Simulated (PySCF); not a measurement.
# CH6B2O2: NMR shifts at several levels of theory

How much do the NMR shifts of CH6B2O2 (`BOBOC`) depend on the level of theory, and what does each level cost?

Computed with PySCF 2.14.0, with density-fitted response routines of our own, on a single molecule in the gas phase. Atoms are numbered from 0 throughout.

## (1) Starting geometry

11 atoms, charge 0, multiplicity 1; geometry from: PBE0-D3(BJ)/def2-SVP.

Bonds of the start (Å): B0–O1 1.33, O1–B2 1.35, B2–O3 1.35, O3–C4 1.40, B0–H5 1.21, B0–H6 1.21, B2–H7 1.21, C4–H8 1.10, C4–H9 1.10, C4–H10 1.10.

## (2) NMR shieldings: PBE0/pcSseg-2

What the job is given:

```
{"job": {"kind": "nmr", "xc": "PBE0", "basis": "pcSseg-2", "pop": false}, "charge": 0, "multiplicity": 1}
B      1.758159    -0.581538     0.413118
O      0.627073    -0.055459    -0.056352
B     -0.438959     0.532695    -0.644572
O     -1.702454     0.235397    -0.283457
C     -2.041715    -0.691030     0.715918
H      2.300307    -0.056077     1.361654
H      2.203175    -1.581409    -0.108413
H     -0.270360     1.351617    -1.512738
H     -1.193269    -0.925066     1.377978
H     -2.859048    -0.273079     1.321801
H     -2.397138    -1.626688     0.255658
```

Level: GIAO PBE0/pcSseg-2 NMR shielding, non-relativistic, gas phase.

The run is started by

```
$ OMP_NUM_THREADS=1 python probes_run.py task.json out
```

The driver reads the jobs from task.json and runs them one after another.

What it wrote:

```text
coarse grid: 9152 points
cycle   1  E = -241.6699501003  dE =  4.840e-01  |g| = 7.839e-01  |ddm| = 2.116e+00
cycle   2  E = -241.5045369158  dE =  1.654e-01  |g| = 1.231e+00  |ddm| = 9.860e-01
cycle   3  E = -241.7758129513  dE = -2.713e-01  |g| = 7.136e-02  |ddm| = 6.559e-01
cycle   4  E = -241.7766152145  dE = -8.023e-04  |g| = 3.598e-02  |ddm| = 5.667e-02
cycle   5  E = -241.7768149075  dE = -1.997e-04  |g| = 1.495e-02  |ddm| = 2.337e-02
cycle   6  E = -241.7768523305  dE = -3.742e-05  |g| = 2.335e-03  |ddm| = 7.510e-03
cycle   7  E = -241.7768534796  dE = -1.149e-06  |g| = 3.968e-04  |ddm| = 2.235e-03
final grid: 88272 points
cycle   8  E = -241.7775261190  dE = -9.976e-05  |g| = 8.246e-03  |ddm| = 5.117e-02
cycle   9  E = -241.7775163771  dE =  9.742e-06  |g| = 1.135e-02  |ddm| = 9.201e-03
cycle  10  E = -241.7775385479  dE = -2.217e-05  |g| = 9.860e-04  |ddm| = 5.051e-03
cycle  11  E = -241.7775387582  dE = -2.103e-07  |g| = 2.460e-04  |ddm| = 9.245e-04
cycle  12  E = -241.7775387700  dE = -1.183e-08  |g| = 6.885e-05  |ddm| = 2.202e-04
cycle  13  E = -241.7775387712  dE = -1.203e-09  |g| = 9.983e-06  |ddm| = 8.727e-05
cycle  14  E = -241.7775387712  dE = -1.125e-11  |g| = 5.420e-06  |ddm| = 7.269e-06
converged SCF energy = -241.7775387712

GIAO shielding tensors (ppm)
atom      isotropic    diamagn.    paramagn.     s11        s22        s33       span
  0 B       53.925     194.595    -140.670      3.458     54.396    103.922    100.463
  1 O       50.910     410.567    -359.656    -79.718     39.104    193.344    273.062
  2 B       78.413     196.089    -117.676     59.517     81.963     93.758     34.241
  3 O      223.383     388.075    -164.692     94.617    230.352    345.178    250.561
  4 C      133.003     240.292    -107.288    101.372    115.989    181.649     80.277
  5 H       25.741      29.461      -3.721     25.106     25.697     26.419      1.313
  6 H       25.740      29.334      -3.593     25.083     25.689     26.449      1.367
  7 H       26.803      28.731      -1.928     23.868     26.476     30.065      6.198
  8 H       27.344      31.203      -3.859     23.363     27.163     31.505      8.142
  9 H       27.796      27.846      -0.050     24.049     26.032     33.307      9.258
 10 H       27.916      28.523      -0.607     24.247     25.764     33.737      9.490
```

It took 28 s on 1 thread of Arm Neoverse V1, shared host; peak memory 0.99 GiB.

Shifts follow as δ = σ(reference) − σ, with reference shieldings (ppm) from runs at the same level and on the same kind of geometry: 1H TMS 31.25, 13C TMS 184.1, 17O H2O 328.2, 11B BF3·OEt2 99.1. The references are single molecules in the gas phase, so shifts against H2O, NH3, PH3, H3PO4 or CFCl3 are not on the usual liquid scales and can be off by tens of ppm. Atoms listed in one row are averaged.

```
      atoms                              environment  σ (ppm)  δ (ppm)
         C4                methyl carbon bonded to O    133.0     51.1
     H5, H6          hydrogen on a boron bonded to O    25.74     5.50
         H7        hydrogen on a boron bonded to 2 O    26.80     4.44
H8, H9, H10  hydrogen on a methyl carbon bonded to O    27.69     3.56
         B0                   boron bonded to O, 2 H     53.9     45.1
         B2                   boron bonded to 2 O, H     78.4     20.7
         O1                     oxygen bonded to 2 B     50.9    277.2
         O3                    oxygen bonded to C, B    223.4    104.8
```

## (3) Shielding tensors: mPW1PW91/pcSseg-2

Settings changed since step 2:

```diff
@@ -1,2 +1,2 @@
-{"job": {"kind": "nmr", "xc": "PBE0", "basis": "pcSseg-2", "pop": false}, "charge": 0, "multiplicity": 1}
+{"job": {"kind": "nmr", "xc": "mPW1PW91", "basis": "pcSseg-2", "pop": false}, "charge": 0, "multiplicity": 1}
 B      1.758159    -0.581538     0.413118
```

Method: GIAO mPW1PW91/pcSseg-2 NMR shielding, non-relativistic, gas phase.

What it wrote:

```text
coarse grid: 9152 points
cycle   1  E = -241.8869032008  dE =  4.861e-01  |g| = 8.094e-01  |ddm| = 2.090e+00
cycle   2  E = -241.7112897577  dE =  1.756e-01  |g| = 1.268e+00  |ddm| = 1.010e+00
cycle   3  E = -241.9986404999  dE = -2.874e-01  |g| = 7.350e-02  |ddm| = 6.785e-01
cycle   4  E = -241.9995010034  dE = -8.605e-04  |g| = 3.671e-02  |ddm| = 5.659e-02
cycle   5  E = -241.9997090218  dE = -2.080e-04  |g| = 1.521e-02  |ddm| = 2.412e-02
cycle   6  E = -241.9997475669  dE = -3.855e-05  |g| = 2.411e-03  |ddm| = 7.549e-03
cycle   7  E = -241.9997487837  dE = -1.217e-06  |g| = 4.170e-04  |ddm| = 2.266e-03
final grid: 88272 points
cycle   8  E = -242.0007460227  dE = -9.799e-05  |g| = 5.643e-03  |ddm| = 4.883e-02
cycle   9  E = -242.0007428750  dE =  3.148e-06  |g| = 7.241e-03  |ddm| = 6.783e-03
cycle  10  E = -242.0007521792  dE = -9.304e-06  |g| = 8.031e-04  |ddm| = 3.411e-03
cycle  11  E = -242.0007523041  dE = -1.249e-07  |g| = 2.585e-04  |ddm| = 7.747e-04
cycle  12  E = -242.0007523171  dE = -1.298e-08  |g| = 6.234e-05  |ddm| = 1.830e-04
cycle  13  E = -242.0007523181  dE = -9.880e-10  |g| = 6.267e-06  |ddm| = 7.790e-05
converged SCF energy = -242.0007523181

GIAO shielding tensors (ppm)
atom      isotropic    diamagn.    paramagn.     s11        s22        s33       span
  0 B       54.335     194.612    -140.277      4.656     54.598    103.751     99.095
  1 O       53.229     410.917    -357.687    -74.966     40.654    193.999    268.965
  2 B       78.423     196.183    -117.760     59.640     82.046     93.584     33.944
  3 O      223.322     387.934    -164.612     94.704    230.862    344.401    249.698
  4 C      132.221     240.573    -108.352    100.810    115.165    180.690     79.880
  5 H       25.831      29.525      -3.694     25.193     25.760     26.541      1.348
  6 H       25.831      29.392      -3.560     25.170     25.752     26.572      1.401
  7 H       26.879      28.732      -1.853     23.952     26.545     30.141      6.189
  8 H       27.408      31.259      -3.851     23.433     27.233     31.558      8.125
  9 H       27.855      27.829       0.026     24.126     26.092     33.347      9.221
 10 H       27.973      28.514      -0.541     24.329     25.823     33.767      9.438
```

Wall time 27 s (1 thread of Arm Neoverse V1, shared host); peak memory 0.99 GiB.

In short: δ C4 51.3, B0 44.8, B2 20.7, O1 273.9, H5 5.46, H7 4.41 ppm (means over like atoms).

## (4) NMR shieldings: WP04/pcSseg-2

Settings changed since step 3:

```diff
@@ -1,2 +1,2 @@
-{"job": {"kind": "nmr", "xc": "mPW1PW91", "basis": "pcSseg-2", "pop": false}, "charge": 0, "multiplicity": 1}
+{"job": {"kind": "nmr", "xc": "WP04", "basis": "pcSseg-2", "pop": false}, "charge": 0, "multiplicity": 1}
 B      1.758159    -0.581538     0.413118
```

Method: GIAO WP04/pcSseg-2 NMR shielding, non-relativistic, gas phase.

What it wrote:

```text
coarse grid: 9152 points
cycle   1  E = -247.3227697135  dE =  4.784e-01  |g| = 1.252e+00  |ddm| = 2.093e+00
cycle   2  E = -246.6130978245  dE =  7.097e-01  |g| = 2.244e+00  |ddm| = 1.746e+00
cycle   3  E = -247.5723570326  dE = -9.593e-01  |g| = 1.864e-01  |ddm| = 1.390e+00
cycle   4  E = -247.5783569390  dE = -6.000e-03  |g| = 9.255e-02  |ddm| = 1.724e-01
cycle   5  E = -247.5798131250  dE = -1.456e-03  |g| = 3.902e-02  |ddm| = 7.144e-02
cycle   6  E = -247.5800655022  dE = -2.524e-04  |g| = 9.077e-03  |ddm| = 2.113e-02
cycle   7  E = -247.5800820955  dE = -1.659e-05  |g| = 1.646e-03  |ddm| = 7.445e-03
cycle   8  E = -247.5800826032  dE = -5.077e-07  |g| = 4.467e-04  |ddm| = 1.506e-03
final grid: 88272 points
cycle   9  E = -247.5855214390  dE = -1.872e-04  |g| = 5.695e-03  |ddm| = 7.119e-02
cycle  10  E = -247.5855193230  dE =  2.116e-06  |g| = 6.547e-03  |ddm| = 8.688e-03
cycle  11  E = -247.5855285212  dE = -9.198e-06  |g| = 9.203e-04  |ddm| = 4.114e-03
cycle  12  E = -247.5855286326  dE = -1.114e-07  |g| = 5.577e-04  |ddm| = 1.058e-03
cycle  13  E = -247.5855286874  dE = -5.473e-08  |g| = 1.303e-04  |ddm| = 3.029e-04
cycle  14  E = -247.5855286913  dE = -3.877e-09  |g| = 1.165e-05  |ddm| = 1.670e-04
cycle  15  E = -247.5855286913  dE = -1.864e-11  |g| = 6.788e-06  |ddm| = 1.383e-05
converged SCF energy = -247.5855286913

GIAO shielding tensors (ppm)
atom      isotropic    diamagn.    paramagn.     s11        s22        s33       span
  0 B       51.834     193.338    -141.504      6.878     51.651     96.973     90.095
  1 O       75.911     400.588    -324.677    -28.706     59.218    197.221    225.927
  2 B       73.688     194.668    -120.981     55.540     77.840     87.683     32.143
  3 O      217.687     388.068    -170.380     97.705    230.021    325.336    227.632
  4 C      118.575     239.347    -120.772     87.974    100.484    167.269     79.295
  5 H       26.833      30.038      -3.205     26.142     26.576     27.780      1.638
  6 H       26.833      29.929      -3.096     26.123     26.565     27.811      1.688
  7 H       27.704      29.581      -1.877     24.876     27.403     30.832      5.955
  8 H       27.867      31.333      -3.466     24.045     27.710     31.846      7.801
  9 H       28.278      27.962       0.317     24.808     26.527     33.499      8.691
 10 H       28.369      28.685      -0.317     25.028     26.255     33.824      8.797
```

It took 28 s on 1 thread of Arm Neoverse V1, shared host; peak memory 0.99 GiB.

In short: δ C4 53.5, B0 42.4, B2 20.5, O1 238.1, H5 4.78, H7 3.91 ppm (means over like atoms).

## (5) Shielding tensors: B97-2/pcSseg-2

Settings changed since step 4:

```diff
@@ -1,2 +1,2 @@
-{"job": {"kind": "nmr", "xc": "WP04", "basis": "pcSseg-2", "pop": false}, "charge": 0, "multiplicity": 1}
+{"job": {"kind": "nmr", "xc": "B97-2", "basis": "pcSseg-2", "pop": false}, "charge": 0, "multiplicity": 1}
 B      1.758159    -0.581538     0.413118
```

With the program's defaults for keys left out, this is: GIAO B97-2/pcSseg-2 NMR shielding, non-relativistic, gas phase.

What it wrote:

```text
coarse grid: 9152 points
cycle   1  E = -241.8556608897  dE =  4.712e-01  |g| = 8.318e-01  |ddm| = 2.091e+00
cycle   2  E = -241.6464936147  dE =  2.092e-01  |g| = 1.339e+00  |ddm| = 1.081e+00
cycle   3  E = -241.9741267975  dE = -3.276e-01  |g| = 8.132e-02  |ddm| = 7.452e-01
cycle   4  E = -241.9752128045  dE = -1.086e-03  |g| = 4.134e-02  |ddm| = 6.513e-02
cycle   5  E = -241.9754831254  dE = -2.703e-04  |g| = 1.670e-02  |ddm| = 2.723e-02
cycle   6  E = -241.9755302198  dE = -4.709e-05  |g| = 2.898e-03  |ddm| = 8.530e-03
cycle   7  E = -241.9755319852  dE = -1.765e-06  |g| = 5.185e-04  |ddm| = 2.769e-03
final grid: 88272 points
cycle   8  E = -241.9789509856  dE = -1.272e-04  |g| = 4.597e-03  |ddm| = 4.787e-02
cycle   9  E = -241.9789488505  dE =  2.135e-06  |g| = 6.068e-03  |ddm| = 7.097e-03
cycle  10  E = -241.9789552007  dE = -6.350e-06  |g| = 7.322e-04  |ddm| = 3.114e-03
cycle  11  E = -241.9789553132  dE = -1.125e-07  |g| = 2.305e-04  |ddm| = 9.457e-04
cycle  12  E = -241.9789553238  dE = -1.056e-08  |g| = 7.432e-05  |ddm| = 1.665e-04
cycle  13  E = -241.9789553250  dE = -1.235e-09  |g| = 1.289e-05  |ddm| = 6.405e-05
cycle  14  E = -241.9789553250  dE = -1.745e-11  |g| = 6.992e-06  |ddm| = 7.311e-06
converged SCF energy = -241.9789553250

GIAO shielding tensors (ppm)
atom      isotropic    diamagn.    paramagn.     s11        s22        s33       span
  0 B       57.436     194.913    -137.477     10.828     57.509    103.970     93.143
  1 O       62.734     411.281    -348.547    -59.808     49.641    198.368    258.176
  2 B       80.274     196.535    -116.261     62.408     84.397     94.017     31.609
  3 O      225.675     388.587    -162.911    101.625    233.263    342.138    240.514
  4 C      132.261     240.757    -108.497    101.249    115.223    180.310     79.062
  5 H       25.980      29.607      -3.626     25.301     25.881     26.759      1.458
  6 H       25.980      29.465      -3.485     25.280     25.875     26.786      1.506
  7 H       27.006      28.832      -1.827     24.065     26.669     30.283      6.219
  8 H       27.468      31.531      -4.063     23.507     27.276     31.620      8.113
  9 H       27.920      27.773       0.147     24.214     26.155     33.391      9.177
 10 H       28.031      28.552      -0.521     24.409     25.882     33.803      9.394
```

Wall time 28 s (1 thread of Arm Neoverse V1, shared host); peak memory 0.99 GiB.

Key values: δ C4 51.2, B0 42.7, B2 19.8, O1 263.5, H5 5.38, H7 4.35 ppm (means over like atoms).

## (6) NMR shieldings: BHandHLYP/pcSseg-2

Settings changed since step 5:

```diff
@@ -1,2 +1,2 @@
-{"job": {"kind": "nmr", "xc": "B97-2", "basis": "pcSseg-2", "pop": false}, "charge": 0, "multiplicity": 1}
+{"job": {"kind": "nmr", "xc": "BHandHLYP", "basis": "pcSseg-2", "pop": false}, "charge": 0, "multiplicity": 1}
 B      1.758159    -0.581538     0.413118
```

Method: GIAO BHandHLYP/pcSseg-2 NMR shielding, non-relativistic, gas phase.

What it wrote:

```text
coarse grid: 9152 points
cycle   1  E = -241.8425442271  dE =  5.585e-01  |g| = 7.576e-01  |ddm| = 2.076e+00
cycle   2  E = -241.8147588879  dE =  2.779e-02  |g| = 8.769e-01  |ddm| = 7.179e-01
cycle   3  E = -241.9445081196  dE = -1.297e-01  |g| = 4.605e-02  |ddm| = 4.040e-01
cycle   4  E = -241.9449349755  dE = -4.269e-04  |g| = 1.715e-02  |ddm| = 5.047e-02
cycle   5  E = -241.9449802801  dE = -4.530e-05  |g| = 7.866e-03  |ddm| = 1.294e-02
cycle   6  E = -241.9449902982  dE = -1.002e-05  |g| = 1.202e-03  |ddm| = 3.436e-03
cycle   7  E = -241.9449905930  dE = -2.948e-07  |g| = 2.928e-04  |ddm| = 1.124e-03
final grid: 88272 points
cycle   8  E = -241.9477860190  dE = -4.358e-05  |g| = 2.074e-03  |ddm| = 3.270e-02
cycle   9  E = -241.9477863193  dE = -3.002e-07  |g| = 1.529e-03  |ddm| = 2.545e-03
cycle  10  E = -241.9477867750  dE = -4.558e-07  |g| = 3.239e-04  |ddm| = 8.743e-04
cycle  11  E = -241.9477867884  dE = -1.336e-08  |g| = 1.534e-04  |ddm| = 1.971e-04
cycle  12  E = -241.9477867929  dE = -4.462e-09  |g| = 1.488e-05  |ddm| = 7.108e-05
cycle  13  E = -241.9477867929  dE = -4.138e-11  |g| = 8.497e-06  |ddm| = 1.368e-05
converged SCF energy = -241.9477867929

GIAO shielding tensors (ppm)
atom      isotropic    diamagn.    paramagn.     s11        s22        s33       span
  0 B       58.356     192.247    -133.891     10.249     59.111    105.709     95.460
  1 O       72.593     413.323    -340.730    -51.259     59.528    209.510    260.769
  2 B       81.353     193.145    -111.792     63.551     84.832     95.675     32.124
  3 O      234.903     388.640    -153.737    108.952    246.802    348.955    240.004
  4 C      134.344     236.916    -102.572    104.335    117.533    181.163     76.828
  5 H       26.199      29.425      -3.227     25.381     26.077     27.138      1.757
  6 H       26.202      29.301      -3.099     25.365     26.072     27.170      1.805
  7 H       27.212      28.686      -1.474     24.105     26.843     30.688      6.583
  8 H       27.629      30.893      -3.264     23.601     27.561     31.724      8.123
  9 H       28.021      28.098      -0.077     24.230     26.247     33.587      9.357
 10 H       28.153      28.641      -0.488     24.461     26.006     33.993      9.532
```

Wall time 32 s (1 thread of Arm Neoverse V1, shared host); peak memory 0.99 GiB.

In short: δ C4 49.9, B0 45.2, B2 22.2, O1 254.0, H5 5.25, H7 4.24 ppm (means over like atoms).

## (7) Shielding tensors: CAM-B3LYP/pcSseg-2

Settings changed since step 6:

```diff
@@ -1,2 +1,2 @@
-{"job": {"kind": "nmr", "xc": "BHandHLYP", "basis": "pcSseg-2", "pop": false}, "charge": 0, "multiplicity": 1}
+{"job": {"kind": "nmr", "xc": "CAM-B3LYP", "basis": "pcSseg-2", "pop": false}, "charge": 0, "multiplicity": 1}
 B      1.758159    -0.581538     0.413118
```

With the program's defaults for keys left out, this is: GIAO CAM-B3LYP/pcSseg-2 NMR shielding, non-relativistic, gas phase.

What it wrote:

```text
coarse grid: 9152 points
cycle   1  E = -241.8408941200  dE =  5.683e-01  |g| = 8.468e-01  |ddm| = 2.082e+00
cycle   2  E = -241.7602116848  dE =  8.068e-02  |g| = 1.114e+00  |ddm| = 8.529e-01
cycle   3  E = -241.9654883348  dE = -2.053e-01  |g| = 4.637e-02  |ddm| = 4.990e-01
cycle   4  E = -241.9659113961  dE = -4.231e-04  |g| = 2.287e-02  |ddm| = 4.767e-02
cycle   5  E = -241.9659853403  dE = -7.394e-05  |g| = 1.184e-02  |ddm| = 1.654e-02
cycle   6  E = -241.9660078873  dE = -2.255e-05  |g| = 1.664e-03  |ddm| = 5.199e-03
cycle   7  E = -241.9660084814  dE = -5.942e-07  |g| = 4.281e-04  |ddm| = 1.896e-03
final grid: 88272 points
cycle   8  E = -241.9694885190  dE = -7.730e-05  |g| = 2.861e-03  |ddm| = 3.987e-02
cycle   9  E = -241.9694888498  dE = -3.308e-07  |g| = 2.433e-03  |ddm| = 3.495e-03
cycle  10  E = -241.9694899737  dE = -1.124e-06  |g| = 4.803e-04  |ddm| = 1.306e-03
cycle  11  E = -241.9694899970  dE = -2.331e-08  |g| = 2.689e-04  |ddm| = 3.038e-04
cycle  12  E = -241.9694900103  dE = -1.332e-08  |g| = 2.479e-05  |ddm| = 1.218e-04
cycle  13  E = -241.9694900104  dE = -9.732e-11  |g| = 1.302e-05  |ddm| = 2.044e-05
converged SCF energy = -241.9694900104

GIAO shielding tensors (ppm)
atom      isotropic    diamagn.    paramagn.     s11        s22        s33       span
  0 B       51.233     192.093    -140.860     -1.835     51.927    103.608    105.443
  1 O       52.599     407.972    -355.372    -81.301     40.930    198.169    279.470
  2 B       76.407     193.170    -116.763     56.890     79.396     92.933     36.043
  3 O      226.254     387.677    -161.423     98.669    233.057    347.036    248.366
  4 C      131.403     236.572    -105.169     99.573    113.732    180.905     81.332
  5 H       25.885      29.361      -3.476     25.202     25.837     26.614      1.412
  6 H       25.885      29.263      -3.378     25.180     25.828     26.648      1.467
  7 H       26.938      28.887      -1.949     23.954     26.658     30.201      6.247
  8 H       27.383      30.349      -2.966     23.449     27.207     31.493      8.043
  9 H       27.802      28.267      -0.466     24.061     26.074     33.270      9.209
 10 H       27.939      28.637      -0.698     24.285     25.824     33.710      9.425
```

Run time: 57 s. Hardware: 1 thread of Arm Neoverse V1, shared host; peak memory 1.1 GiB.

This run: δ C4 51.1, B0 46.6, B2 21.5, O1 277.2, H5 5.45, H7 4.40 ppm (means over like atoms).

## (8) NMR shieldings: wB97X-D/pcSseg-2

Settings changed since step 7:

```diff
@@ -1,2 +1,2 @@
-{"job": {"kind": "nmr", "xc": "CAM-B3LYP", "basis": "pcSseg-2", "pop": false}, "charge": 0, "multiplicity": 1}
+{"job": {"kind": "nmr", "xc": "wB97X-D", "basis": "pcSseg-2", "pop": false}, "charge": 0, "multiplicity": 1}
 B      1.758159    -0.581538     0.413118
```

With the program's defaults for keys left out, this is: GIAO wB97X-D/pcSseg-2 NMR shielding, non-relativistic, gas phase.

What it wrote:

```text
coarse grid: 9152 points
cycle   1  E = -241.8662879568  dE =  5.940e-01  |g| = 8.453e-01  |ddm| = 2.075e+00
cycle   2  E = -241.8326684904  dE =  3.362e-02  |g| = 9.954e-01  |ddm| = 7.536e-01
cycle   3  E = -241.9931494434  dE = -1.605e-01  |g| = 4.316e-02  |ddm| = 4.089e-01
cycle   4  E = -241.9936379171  dE = -4.885e-04  |g| = 1.955e-02  |ddm| = 5.076e-02
cycle   5  E = -241.9936991140  dE = -6.120e-05  |g| = 1.023e-02  |ddm| = 1.649e-02
cycle   6  E = -241.9937164489  dE = -1.733e-05  |g| = 1.780e-03  |ddm| = 5.000e-03
cycle   7  E = -241.9937172323  dE = -7.834e-07  |g| = 4.576e-04  |ddm| = 2.332e-03
final grid: 88272 points
cycle   8  E = -241.9901105583  dE = -2.119e-04  |g| = 4.482e-03  |ddm| = 6.793e-02
cycle   9  E = -241.9901127798  dE = -2.222e-06  |g| = 2.952e-03  |ddm| = 6.842e-03
cycle  10  E = -241.9901142308  dE = -1.451e-06  |g| = 9.432e-04  |ddm| = 1.740e-03
cycle  11  E = -241.9901143785  dE = -1.477e-07  |g| = 2.937e-04  |ddm| = 7.350e-04
cycle  12  E = -241.9901143980  dE = -1.951e-08  |g| = 5.436e-05  |ddm| = 1.992e-04
cycle  13  E = -241.9901144002  dE = -2.158e-09  |g| = 3.077e-05  |ddm| = 1.010e-04
cycle  14  E = -241.9901144006  dE = -4.092e-10  |g| = 1.351e-05  |ddm| = 3.514e-05
converged SCF energy = -241.9901144006

GIAO shielding tensors (ppm)
atom      isotropic    diamagn.    paramagn.     s11        s22        s33       span
  0 B       56.366     194.778    -138.412      7.555     56.577    104.967     97.411
  1 O       65.254     409.410    -344.155    -61.662     53.483    203.942    265.605
  2 B       79.360     195.796    -116.436     60.876     83.016     94.188     33.311
  3 O      229.687     386.777    -157.090    103.723    239.035    346.304    242.581
  4 C      133.110     240.069    -106.959    102.139    115.783    181.407     79.268
  5 H       25.974      29.511      -3.537     25.270     25.880     26.771      1.500
  6 H       25.977      29.379      -3.402     25.254     25.875     26.803      1.549
  7 H       26.995      28.700      -1.705     24.021     26.645     30.318      6.297
  8 H       27.489      31.280      -3.791     23.486     27.353     31.628      8.142
  9 H       27.912      27.898       0.015     24.163     26.143     33.431      9.267
 10 H       28.037      28.534      -0.497     24.381     25.887     33.843      9.461
```

Run time: 59 s. Hardware: 1 thread of Arm Neoverse V1, shared host; peak memory 1.1 GiB.

In short: δ C4 51.3, B0 43.6, B2 20.6, O1 261.6, H5 5.38, H7 4.36 ppm (means over like atoms).

(Part 1 of 2 ends here.)
